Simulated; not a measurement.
# LuGaN2: a single-point run

The task is a single-point run on LuGaN2. The structure is shown as the input types it. The cell is built on a prototype (ordering on rocksalt) and needn't be the phase found in nature.

Computed with an electronic-structure code (density functional or hybrid calculation with the settings of its input, plane waves (as first typed), unless a step's input says otherwise).

**1. Starting point**

It takes space group P4/mmm (No. 123, tetragonal). Conventional cell: a = 3.217 Å, b = 3.217 Å, c = 4.555 Å, α = 90.00°, β = 90.00°, γ = 90.00°. Ga (site symmetry 4/mmm) is surrounded by 6 N at 2.27 to 2.28 Å. N (site symmetry 4/mmm) has 4 Lu at 2.27 Å and 2 Ga at 2.28 Å as nearest neighbours. Lu (site symmetry 4/mmm) is surrounded by 6 N at 2.27 to 2.28 Å. Around N (site symmetry 4/mmm) lie 4 Ga at 2.27 Å and 2 Lu at 2.28 Å.

Structure file:

```cif
data_structure
_symmetry_space_group_name_H-M 'P 1'
_symmetry_Int_Tables_number 1
_cell_length_a 3.2171
_cell_length_b 3.2171
_cell_length_c 4.5545
_cell_angle_alpha 90.000
_cell_angle_beta 90.000
_cell_angle_gamma 90.000
_cell_volume 47.14
loop_
_atom_site_label
_atom_site_type_symbol
_atom_site_fract_x
_atom_site_fract_y
_atom_site_fract_z
_atom_site_occupancy
Ga1 Ga 0.00000 0.00000 0.00000 1
N1 N 0.00000 0.00000 0.50000 1
Lu1 Lu 0.50000 0.50000 0.50000 1
N2 N 0.50000 0.50000 0.00000 1
```

**2. The calculation**

Input file input.yaml:

```yaml
crystal:
  lattice:
    - [3.2170594574, 0.0, 0.0]
    - [0.0, 3.2170594574, 0.0]
    - [0.0, 0.0, 4.5545266338]
  atoms:
    - { symbol: Ga, position: [0.0, 0.0, 0.0] }
    - { symbol: "N", position: [0.0, 0.0, 0.5] }
    - { symbol: Lu, position: [0.5, 0.5, 0.5] }
    - { symbol: "N", position: [0.5, 0.5, 0.0] }
kpoints:
  mp_grid: { grid: [6, 6, 4] }
hamiltonian:
  xc: pbe
scf:
  occupations: { method: fermi_dirac, width: 0.02 }
  n_extra_bands: 5
  max_iter: 93
output:
  forces: true
  stress: true
  eigenvalues: true
basis:
  ecutwfc: 160
```

The run is started by

```
$ dft run input.yaml --threads 4 --pin off --max-ram 3686MiB --backend cpu --events-out ev --progress --plain --runs-dir out
```

What happens when this is run?

This run ends as converged, with warnings (cutoff below recommended). It gives a pressure of 42 GPa, which is large; part of it can come from an unrelaxed start.

In the input, basis.ecutwfc is 160. The cutoff lies far under what these potentials need. The potentials' recommended cutoff is 420 eV.

The test: delete basis.ecutwfc (the default then holds).

The run behind this (4 atoms in its input) took 0.55 s (wall time) on 4 threads of Arm Neoverse V1, with a peak memory of 0.3 GiB. The host was shared, so the time is rough. The program was a development build.
